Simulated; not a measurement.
# FH₂SZn+: geometry optimisation

Aim: relax FH₂SZn+ at this level.

Computed with an electronic-structure code. Level: RKS wB97X-V/def2-TZVP.

## 1. Starting geometry

5 atoms, charge 1, spin multiplicity 1.

Atoms are counted from 1 here; the program's logs count them from 0.

Bond lengths: F1–Zn2 1.724 Å, Zn2–S3 2.325 Å, S3–H4 1.374 Å, S3–H5 1.374 Å. Angles: F1–Zn2–S3 179.9°, Zn2–S3–H4 97.0°, Zn2–S3–H5 96.8°, H4–S3–H5 93.6°.

As a file:

| atom | x (Å) | y (Å) | z (Å) |
| --- | --- | --- | --- |
| F1 | 0.2731 | -1.6948 | 2.2935 |
| Zn2 | 0.2742 | -0.7952 | 0.8226 |
| S3 | 0.2784 | 0.4217 | -1.1591 |
| H4 | -1.0791 | 0.3985 | -1.3721 |
| H5 | 0.2534 | 1.6698 | -0.5849 |

## 2. Relaxation

Contents of input.yaml:

```yaml
crystal:
  periodic: [false, false, false]
  atoms:
    - { symbol: F, position_ang: [0.273119, -1.694803, 2.293547] }
    - { symbol: Zn, position_ang: [0.274154, -0.795212, 0.822558] }
    - { symbol: S, position_ang: [0.278363, 0.421678, -1.159082] }
    - { symbol: H, position_ang: [-1.079051, 0.398497, -1.372136] }
    - { symbol: H, position_ang: [0.253406, 1.669829, -0.584897] }
total_charge: 1
basis:
  gaussian: { orbitals: def2-TZVP }
hamiltonian:
  xc: { name: wB97X-V }
output:
  forces: true
relax:
  f_tol: 0.003
  max_steps: 120
```

Started as:

```sh
$ dft run input.yaml --threads 1 --pin off --max-ram 2560MiB --backend cpu --events-out ev --progress --plain --runs-dir out
```

Log:

```text
Warning: RAYON_NUM_THREADS=1 ignored (pool sized by the plan → 1); use --threads N
The last accepted step is kept in <dir> (removed where the run ends without a failure and the disk answers)
Engine: dft, aarch64-unknown-linux-gnu
Functional definition: wB97X-V
  parameter omega = 0.3/bohr
  parameter cx = 0.167
  parameter cx1 = 0.603
  parameter cx2 = 1.194
  parameter css0 = 0.556
  parameter css1 = -0.257
  parameter cos0 = 1.219
  parameter cos1 = -1.850
  parameter b = 6.0
  parameter c = 0.01
  exchange = spin_sum(e_x_unif_sr(omega)*poly(b97_u_x, 1 - cx, cx1, cx2)) + cx*exact_x_sr(omega) + exact_x_lr(omega)
  correlation = spin_sum(e_c_pw_same_spin*poly(b97_u_same, css0, css1))
      + integral(e_c_pw_opposite_spin*poly(b97_u_opposite, cos0, cos1)) + vv10(b, c)
1012 factors; their error is unknown
213 factors; integrals over basis functions are off by at most 1.2e-5 eV
mean field evaluation 1: about -61982.3760 eV, gradient 8.2e1 eV
mean field evaluation 2: about -61945.6897 eV, gradient 1.7e2 eV
mean field evaluation 4: about -61992.2292 eV, gradient 5.4e0 eV
mean field evaluation 8: about -61992.2655 eV, gradient 1.1e-1 eV
mean field evaluation 16: about -61992.3361 eV, gradient 6.2e-5 eV
mean field -61992.33611897 eV, -2278.1763324576 hartree, gradient 1.2e-5 eV, S^2 0.000000; 0 other end points of the search recorded, 0 dependent functions left out
the calculation of the forces begins
reference -61992.33611681 eV, -2278.1763323782 hartree; 28, 28 occupied and 100, 100 virtual orbitals, 1012 factors
relax step   1: F+E_penalty+E_count = -61992.33611897 eV  Δ(F+E_penalty+E_count) = +0.000e0 eV  max|allowed force component| = 6.260e-1 eV/Å  Δτ_max = 0.0000 Å  (29 SCF iters, accepted)
these checks for a lower state are left out or cut short: starts, cluster_reference, orbital_swaps, neighbouring_geometries, increment
1012 factors; their error is unknown
213 factors; integrals over basis functions are off by at most 1.2e-5 eV
mean field -61992.36083804 eV, -2278.1772408665 hartree, gradient 2.6e-5 eV, S^2 0.000000; 0 other end points of the search recorded, 0 dependent functions left out
the calculation of the forces begins
reference -61992.36083588 eV, -2278.1772407872 hartree; 28, 28 occupied and 100, 100 virtual orbitals, 1012 factors
relax step   2: F+E_penalty+E_count = -61992.36083804 eV  Δ(F+E_penalty+E_count) = -2.472e-2 eV  max|allowed force component| = 2.337e-1 eV/Å  Δτ_max = 0.0274 Å  (32 SCF iters, accepted)
these checks for a lower state are left out or cut short: starts, cluster_reference, orbital_swaps, neighbouring_geometries, increment
1012 factors; their error is unknown
213 factors; integrals over basis functions are off by at most 1.2e-5 eV
mean field evaluation 32: about -61992.3644 eV, gradient 2.6e-5 eV
mean field -61992.36437167 eV, -2278.1773707251 hartree, gradient 2.6e-5 eV, S^2 0.000000; 0 other end points of the search recorded, 0 dependent functions left out
the calculation of the forces begins
reference -61992.36436951 eV, -2278.1773706458 hartree; 28, 28 occupied and 100, 100 virtual orbitals, 1012 factors
relax step   3: F+E_penalty+E_count = -61992.36437167 eV  Δ(F+E_penalty+E_count) = -3.534e-3 eV  max|allowed force component| = 5.971e-2 eV/Å  Δτ_max = 0.0219 Å  (32 SCF iters, accepted)
these checks for a lower state are left out or cut short: starts, cluster_reference, orbital_swaps, neighbouring_geometries, increment
1012 factors; their error is unknown
213 factors; integrals over basis functions are off by at most 1.2e-5 eV
mean field -61992.36476593 eV, -2278.1773852137 hartree, gradient 2.7e-5 eV, S^2 0.000000; 0 other end points of the search recorded, 0 dependent functions left out
the calculation of the forces begins
reference -61992.36476377 eV, -2278.1773851345 hartree; 28, 28 occupied and 100, 100 virtual orbitals, 1012 factors
relax step   4: F+E_penalty+E_count = -61992.36476593 eV  Δ(F+E_penalty+E_count) = -3.943e-4 eV  max|allowed force component| = 2.089e-2 eV/Å  Δτ_max = 0.0205 Å  (31 SCF iters, accepted)
these checks for a lower state are left out or cut short: starts, cluster_reference, orbital_swaps, neighbouring_geometries, increment
1012 factors; their error is unknown
213 factors; integrals over basis functions are off by at most 1.2e-5 eV
mean field -61992.36491460 eV, -2278.1773906775 hartree, gradient 2.7e-5 eV, S^2 0.000000; 0 other end points of the search recorded, 0 dependent functions left out
the calculation of the forces begins
reference -61992.36491245 eV, -2278.1773905983 hartree; 28, 28 occupied and 100, 100 virtual orbitals, 1012 factors
relax step   5: F+E_penalty+E_count = -61992.36491460 eV  Δ(F+E_penalty+E_count) = -1.487e-4 eV  max|allowed force component| = 6.663e-3 eV/Å  Δτ_max = 0.0079 Å  (31 SCF iters, accepted)
these checks for a lower state are left out or cut short: starts, cluster_reference, orbital_swaps, neighbouring_geometries, increment
1012 factors; their error is unknown
213 factors; integrals over basis functions are off by at most 1.2e-5 eV
mean field -61992.36491643 eV, -2278.1773907447 hartree, gradient 2.9e-5 eV, S^2 0.000000; 0 other end points of the search recorded, 0 dependent functions left out
the calculation of the forces begins
reference -61992.36491427 eV, -2278.1773906654 hartree; 28, 28 occupied and 100, 100 virtual orbitals, 1012 factors
relax step   6: F+E_penalty+E_count = -61992.36491643 eV  Δ(F+E_penalty+E_count) = -1.827e-6 eV  max|allowed force component| = 8.486e-4 eV/Å  Δτ_max = 0.0006 Å  (22 SCF iters, accepted)
1012 factors; their error is unknown
213 factors; integrals over basis functions are off by at most 1.2e-5 eV
mean field evaluation 64: about -61992.3649 eV, gradient 2.2e-3 eV
mean field -61992.36491643 eV, -2278.1773907447 hartree, gradient 2.9e-5 eV, S^2 0.000000; 1 other end points of the search recorded, 0 dependent functions left out
the calculation of the forces begins
reference -61992.36491427 eV, -2278.1773906654 hartree; 28, 28 occupied and 100, 100 virtual orbitals, 1012 factors
Total energy: -61992.36491427 eV, -2278.1773906654 hartree
Atom 0 at     0.270005    -1.674027     2.260523 Å, force    -0.000074     0.000154    -0.000031 eV/Å
Atom 1 at     0.267810    -0.774180     0.802617 Å, force     0.000181    -0.000357     0.000145 eV/Å
Atom 2 at     0.269369     0.415003    -1.132068 Å, force    -0.000849     0.000819     0.000203 eV/Å
Atom 3 at    -1.062143     0.387156    -1.352943 Å, force    -0.000005    -0.000644    -0.000387 eV/Å
Atom 4 at     0.254950     1.646036    -0.578138 Å, force     0.000747     0.000028     0.000070 eV/Å
Dipole moment:    -0.216038     0.960238    -1.192638 e Å
```

Run time: 81 s. Hardware: 1 thread of Arm Neoverse V1, shared host; peak memory 0.34 GiB.

The steps of the relaxation:

| step | energy from step 1 (eV) | largest force component (eV/Å) |
| --- | --- | --- |
| 1 | 0.0000 | 0.6260 |
| 2 | -0.0247 | 0.2337 |
| 3 | -0.0283 | 0.0597 |
| 4 | -0.0286 | 0.0209 |
| 5 | -0.0288 | 0.0067 |
| 6 | -0.0288 | 0.0008 |

Distances of close pairs at the start and the end, largest changes first:

| bond | before (Å) | after (Å) | change (Å) |
| --- | --- | --- | --- |
| Zn2–S3 | 2.325 | 2.271 | -0.055 |
| S3–H4 | 1.374 | 1.350 | -0.024 |
| S3–H5 | 1.374 | 1.350 | -0.024 |
| F1–Zn2 | 1.724 | 1.713 | -0.011 |

## 3. Summary of results

| quantity | value |
| --- | --- |
| energy gained | 0.0288 eV |
| root mean square move | 0.031 Å |

What this shows: Bond lengths: F1–Zn2 1.713 Å, Zn2–S3 2.271 Å, S3–H4 1.350 Å, S3–H5 1.350 Å. Angles: F1–Zn2–S3 179.8°, Zn2–S3–H4 97.3°, Zn2–S3–H5 97.4°, H4–S3–H5 94.3°. No frequencies were computed here.
